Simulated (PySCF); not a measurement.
# BH6NO3Si: core binding energies at several levels of theory, part 4 of 4

PySCF 2.14.0. Atoms count from 0. The steps go on from the part before.

### Step 10. Core-electron binding energies: SCAN, non-relativistic

Job settings and geometry (Å):

```
{"job": {"kind": "xps", "x2c": false}, "charge": 0, "multiplicity": 1}
N     -2.006401     0.556312     0.414515
Si    -1.172334    -0.771942    -0.281713
O      0.440589    -0.933046     0.180507
B      1.402130     0.030525     0.162810
O      1.080611     1.304975    -0.217126
O      2.688230    -0.257766     0.517252
H     -1.690162     1.491251     0.176320
H     -2.308660     0.512782     1.381271
H     -1.835668    -2.022308     0.173709
H     -1.192365    -0.631606    -1.763671
H      1.851401     1.880553    -0.206870
H      2.778185    -1.187039     0.749880
```

Method: delta-SCF UKS SCAN, pcX-2 on the ionised atom, pcseg-1 elsewhere, non-relativistic.

What it wrote:

```text
ground state, core basis on atom 0 (N), 149 functions
  cycle   1  E = -598.22663717  |g| = 1.09e+00
  cycle   2  E = -597.88442940  |g| = 1.72e+00
  cycle   3  E = -598.44564736  |g| = 9.94e-02
  cycle   4  E = -598.44659874  |g| = 7.56e-02
  cycle   5  E = -598.44764498  |g| = 1.16e-02
  cycle   6  E = -598.44767079  |g| = 4.50e-03
  cycle   7  E = -598.44767171  |g| = 2.15e-03
  cycle   8  E = -598.44767233  |g| = 3.01e-04
  E(ground) = -598.49384282 Eh
hole in N 1s of atom 0
  cycle   1  E = -582.88958167  |g| = 1.85e+00
  cycle   2  E = -582.36852775  |g| = 1.99e+00
  cycle   3  E = -583.53488741  |g| = 3.80e-01
  cycle   4  E = -583.55580250  |g| = 2.69e-01
  cycle   5  E = -583.58234526  |g| = 5.37e-02
  cycle   6  E = -583.58321235  |g| = 2.52e-02
  cycle   7  E = -583.58343621  |g| = 5.72e-03
  cycle   8  E = -583.58344859  |g| = 2.17e-03
  cycle   9  E = -583.58345196  |g| = 1.37e-03
  cycle  10  E = -583.58345175  |g| = 4.84e-04
  E(ion) = -583.62843857 Eh   <S^2> = 0.7641   hole on atom = 1.000   binding energy = 404.508 eV
ground state, core basis on atom 1 (Si), 160 functions
  cycle   1  E = -598.48102834  |g| = 3.87e-02
  cycle   2  E = -598.48106651  |g| = 3.15e-02
  cycle   3  E = -598.48125514  |g| = 6.11e-03
  cycle   4  E = -598.48126053  |g| = 4.32e-03
  cycle   5  E = -598.48126365  |g| = 5.66e-04
  cycle   6  E = -598.48126554  |g| = 2.75e-04
  E(ground) = -598.48898095 Eh
hole in Si 1s of atom 1
  cycle   1  E = -529.70567541  |g| = 4.32e+00
  cycle   2  E = -529.84812805  |g| = 2.11e+00
  cycle   3  E = -530.40068740  |g| = 8.21e-01
  cycle   4  E = -530.69633896  |g| = 3.30e-01
  cycle   5  E = -530.73591769  |g| = 1.15e-01
  cycle   6  E = -530.74137663  |g| = 3.39e-02
  cycle   7  E = -530.74158374  |g| = 2.40e-02
  cycle   8  E = -530.74179982  |g| = 4.86e-03
  cycle   9  E = -530.74180492  |g| = 3.15e-03
  cycle  10  E = -530.74180825  |g| = 5.21e-04
  cycle  11  E = -530.74180906  |g| = 2.53e-04
  E(ion) = -530.75669855 Eh   <S^2> = 0.7521   hole on atom = 1.000   binding energy = 1843.089 eV
hole in Si 2p of atom 1
  cycle   1  E = -594.19947210  |g| = 1.23e+00
  cycle   2  E = -594.09484389  |g| = 1.10e+00
  cycle   3  E = -594.45799110  |g| = 3.35e-01
  cycle   4  E = -594.50627854  |g| = 1.13e-01
  cycle   5  E = -594.51083629  |g| = 3.93e-02
  cycle   6  E = -594.51146121  |g| = 1.49e-02
  cycle   7  E = -594.51152736  |g| = 6.88e-03
  cycle   8  E = -594.51154432  |g| = 1.71e-03
  cycle   9  E = -594.51154547  |g| = 6.13e-04
  cycle  10  E = -594.51154535  |g| = 1.88e-04
  E(ion) = -594.52983496 Eh   <S^2> = 0.7513   hole on atom = 1.003   binding energy = 107.734 eV
  2p3/2 = 107.500 eV   2p1/2 = 108.118 eV
ground state, core basis on atom 2 (O), 149 functions
  cycle   1  E = -598.46358308  |g| = 7.61e-02
  cycle   2  E = -598.46187013  |g| = 1.15e-01
  cycle   3  E = -598.46417357  |g| = 2.09e-02
  cycle   4  E = -598.46424255  |g| = 5.77e-03
  cycle   5  E = -598.46425031  |g| = 1.42e-03
  cycle   6  E = -598.46425140  |g| = 2.62e-04
  E(ground) = -598.50955305 Eh
hole in O 1s of atom 2
  cycle   1  E = -577.88585682  |g| = 2.22e+00
  cycle   2  E = -577.32912187  |g| = 2.25e+00
  cycle   3  E = -578.59144368  |g| = 5.51e-01
  cycle   4  E = -578.63428997  |g| = 4.07e-01
  cycle   5  E = -578.70541221  |g| = 5.31e-02
  cycle   6  E = -578.70621249  |g| = 3.08e-02
  cycle   7  E = -578.70656082  |g| = 6.35e-03
  cycle   8  E = -578.70657433  |g| = 2.62e-03
  cycle   9  E = -578.70657679  |g| = 1.30e-03
  cycle  10  E = -578.70657746  |g| = 3.10e-04
  E(ion) = -578.75233147 Eh   <S^2> = 0.7614   hole on atom = 1.000   binding energy = 537.621 eV
ground state, core basis on atom 3 (B), 149 functions
  cycle   1  E = -598.43261379  |g| = 1.10e-01
  cycle   2  E = -598.42843727  |g| = 1.84e-01
  cycle   3  E = -598.43454043  |g| = 1.82e-02
  cycle   4  E = -598.43459472  |g| = 9.64e-03
  cycle   5  E = -598.43461024  |g| = 2.21e-03
  cycle   6  E = -598.43461138  |g| = 2.86e-04
  E(ground) = -598.48387858 Eh
hole in B 1s of atom 3
  cycle   1  E = -590.77501156  |g| = 1.18e+00
  cycle   2  E = -588.62515251  |g| = 1.98e+00
  cycle   3  E = -590.85629420  |g| = 7.73e-01
  cycle   4  E = -591.11886768  |g| = 2.55e-01
  cycle   5  E = -591.14189498  |g| = 1.53e-01
  cycle   6  E = -591.14944975  |g| = 7.33e-02
  cycle   7  E = -591.15138288  |g| = 2.50e-02
  cycle   8  E = -591.15160363  |g| = 1.00e-02
  cycle   9  E = -591.15163948  |g| = 3.39e-03
  cycle  10  E = -591.15163862  |g| = 2.45e-03
  cycle  11  E = -591.15164402  |g| = 8.01e-04
  cycle  12  E = -591.15164403  |g| = 3.26e-04
  E(ion) = -591.20127954 Eh   <S^2> = 0.7692   hole on atom = 1.000   binding energy = 198.170 eV
ground state, core basis on atom 4 (O), 149 functions
  cycle   1  E = -598.46052723  |g| = 6.13e-02
  cycle   2  E = -598.45999510  |g| = 6.75e-02
  cycle   3  E = -598.46065603  |g| = 2.49e-02
  cycle   4  E = -598.46075724  |g| = 3.92e-03
  cycle   5  E = -598.46076080  |g| = 8.55e-04
  cycle   6  E = -598.46076049  |g| = 2.38e-04
  E(ground) = -598.50642314 Eh
hole in O 1s of atom 4
  cycle   1  E = -577.86339448  |g| = 2.21e+00
  cycle   2  E = -575.57377923  |g| = 2.55e+00
  cycle   3  E = -578.18169258  |g| = 1.03e+00
  cycle   4  E = -578.61128464  |g| = 3.45e-01
  cycle   5  E = -578.65184129  |g| = 1.20e-01
  cycle   6  E = -578.65755751  |g| = 5.00e-02
  cycle   7  E = -578.65847269  |g| = 1.99e-02
  cycle   8  E = -578.65860823  |g| = 5.69e-03
  cycle   9  E = -578.65861784  |g| = 2.87e-03
  cycle  10  E = -578.65862035  |g| = 8.34e-04
  cycle  11  E = -578.65862226  |g| = 1.58e-04
  E(ion) = -578.70508639 Eh   <S^2> = 0.7609   hole on atom = 1.000   binding energy = 538.822 eV
```

Run time: 34 s. Hardware: 1 thread of Arm Neoverse V2, shared host; peak memory 0.55 GiB.

The holes in one table. −ε is the ground-state orbital energy:

| hole | stands for | environment | ΔSCF (eV; 2p as the shell's mean) | −ε (eV) | ⟨S²⟩ |
| --- | --- | --- | --- | --- | --- |
| N1s on N0 | N0 | nitrogen bonded to Si, 2 H | 404.51 | 385.3 | 0.764 |
| Si1s on Si1 | Si1 | silicon bonded to N, O, 2 H | 1843.09 | 1789.7 | 0.752 |
| Si2p on Si1 | Si1 | silicon bonded to N, O, 2 H | 107.71 | 96.6 | 0.751 |
| O1s on O2 | O2 | oxygen bonded to B, Si | 537.62 | 516.0 | 0.761 |
| B1s on B3 | B3 | boron bonded to 3 O | 198.17 | 181.5 | 0.769 |
| O1s on O4 | O4, O5 | oxygen bonded to B, H | 538.82 | 516.5 | 0.761 |

Each hole run stands for the others of its class of like atoms.

With the spin-orbit splitting: Si1 2p3/2 107.50, 2p1/2 108.12 eV. The table gives each 2p level as the mean over the whole 2p shell (two parts 2p3/2, one part 2p1/2), which differs a little from the single hole in the log.

### Step 11. What came out

What follows sums up all 4 parts.

| quantity | value |
| --- | --- |
| point group | C1 |
| rotational constants (main isotopes) | 5.83, 1.73, 1.44 GHz |
| O1s binding energies, SCAN/pcX-2 | O4 539.20, O2 538.00 eV |
| N1s binding energies, SCAN/pcX-2 | N0 404.72 eV |
| Si1s binding energies, SCAN/pcX-2 | Si1 1847.44 eV |
| Si2p binding energies, SCAN/pcX-2 | Si1 107.67 eV |
| B1s binding energies, SCAN/pcX-2 | B3 198.21 eV |
| O1s binding energies, B3LYP/pcX-2 | O4 539.02, O2 537.75 eV |
| N1s binding energies, B3LYP/pcX-2 | N0 404.65 eV |
| Si1s binding energies, B3LYP/pcX-2 | Si1 1846.16 eV |
| Si2p binding energies, B3LYP/pcX-2 | Si1 107.66 eV |
| B1s binding energies, B3LYP/pcX-2 | B3 198.58 eV |
| O1s binding energies, PBE0/pcX-2 | O4 538.50, O2 537.28 eV |
| N1s binding energies, PBE0/pcX-2 | N0 404.17 eV |
| Si1s binding energies, PBE0/pcX-2 | Si1 1845.28 eV |
| Si2p binding energies, PBE0/pcX-2 | Si1 107.31 eV |
| B1s binding energies, PBE0/pcX-2 | B3 197.84 eV |
| O1s binding energies, PBE/pcX-2 | O4 538.14, O2 536.92 eV |
| N1s binding energies, PBE/pcX-2 | N0 403.82 eV |
| Si1s binding energies, PBE/pcX-2 | Si1 1844.03 eV |
| Si2p binding energies, PBE/pcX-2 | Si1 106.89 eV |
| B1s binding energies, PBE/pcX-2 | B3 197.16 eV |
| O1s binding energies, HF/pcX-2 | O4 538.75, O2 537.46 eV |
| N1s binding energies, HF/pcX-2 | N0 404.36 eV |
| Si1s binding energies, HF/pcX-2 | Si1 1848.59 eV |
| Si2p binding energies, HF/pcX-2 | Si1 107.29 eV |
| B1s binding energies, HF/pcX-2 | B3 198.92 eV |
| O1s binding energies, SCAN/pcX-1 | O4 539.28, O2 538.13 eV |
| N1s binding energies, SCAN/pcX-1 | N0 404.74 eV |
| Si1s binding energies, SCAN/pcX-1 | Si1 1847.62 eV |
| Si2p binding energies, SCAN/pcX-1 | Si1 107.96 eV |
| B1s binding energies, SCAN/pcX-1 | B3 198.29 eV |
| O1s binding energies, SCAN/def2-TZVP | O4 539.81, O2 538.68 eV |
| N1s binding energies, SCAN/def2-TZVP | N0 405.26 eV |
| Si1s binding energies, SCAN/def2-TZVP | Si1 1851.29 eV |
| Si2p binding energies, SCAN/def2-TZVP | Si1 107.92 eV |
| B1s binding energies, SCAN/def2-TZVP | B3 198.49 eV |
| O1s binding energies, SCAN/pcX-2, non-relativistic | O4 538.82, O2 537.62 eV |
| N1s binding energies, SCAN/pcX-2, non-relativistic | N0 404.51 eV |
| Si1s binding energies, SCAN/pcX-2, non-relativistic | Si1 1843.09 eV |
| Si2p binding energies, SCAN/pcX-2, non-relativistic | Si1 107.71 eV |
| B1s binding energies, SCAN/pcX-2, non-relativistic | B3 198.17 eV |

In words: Single values in the summary come from the first sound run of each kind (SCAN/pcX-2), which need not be the best level. The start of the PBE0/def2-SVP relaxation was shaken at random by about 0.01 Å, so part of the energy gained, and of the first lengths quoted, undoes that. The optimisation took 29 steps and gained 0.322 eV; among the close pairs (by a distance rule), Si1–O2 changed most, from 1.612 to 1.686 Å. At SCAN/pcX-2: The O1s levels kept as sound span 1.20 eV, from O2 (oxygen bonded to B, Si) up to O4 (oxygen bonded to B, H). At B3LYP/pcX-2: The O1s levels kept as sound span 1.26 eV, from O2 (oxygen bonded to B, Si) up to O4 (oxygen bonded to B, H). At SCAN/pcX-1: O4 (oxygen bonded to B, H) binds its O1s electron 1.15 eV more tightly than O2 (oxygen bonded to B, Si). At SCAN/def2-TZVP: The O1s levels kept as sound span 1.13 eV, from O2 (oxygen bonded to B, Si) up to O4 (oxygen bonded to B, H). At SCAN/pcX-2, non-relativistic: O4 (oxygen bonded to B, H) binds its O1s electron 1.20 eV more tightly than O2 (oxygen bonded to B, Si).
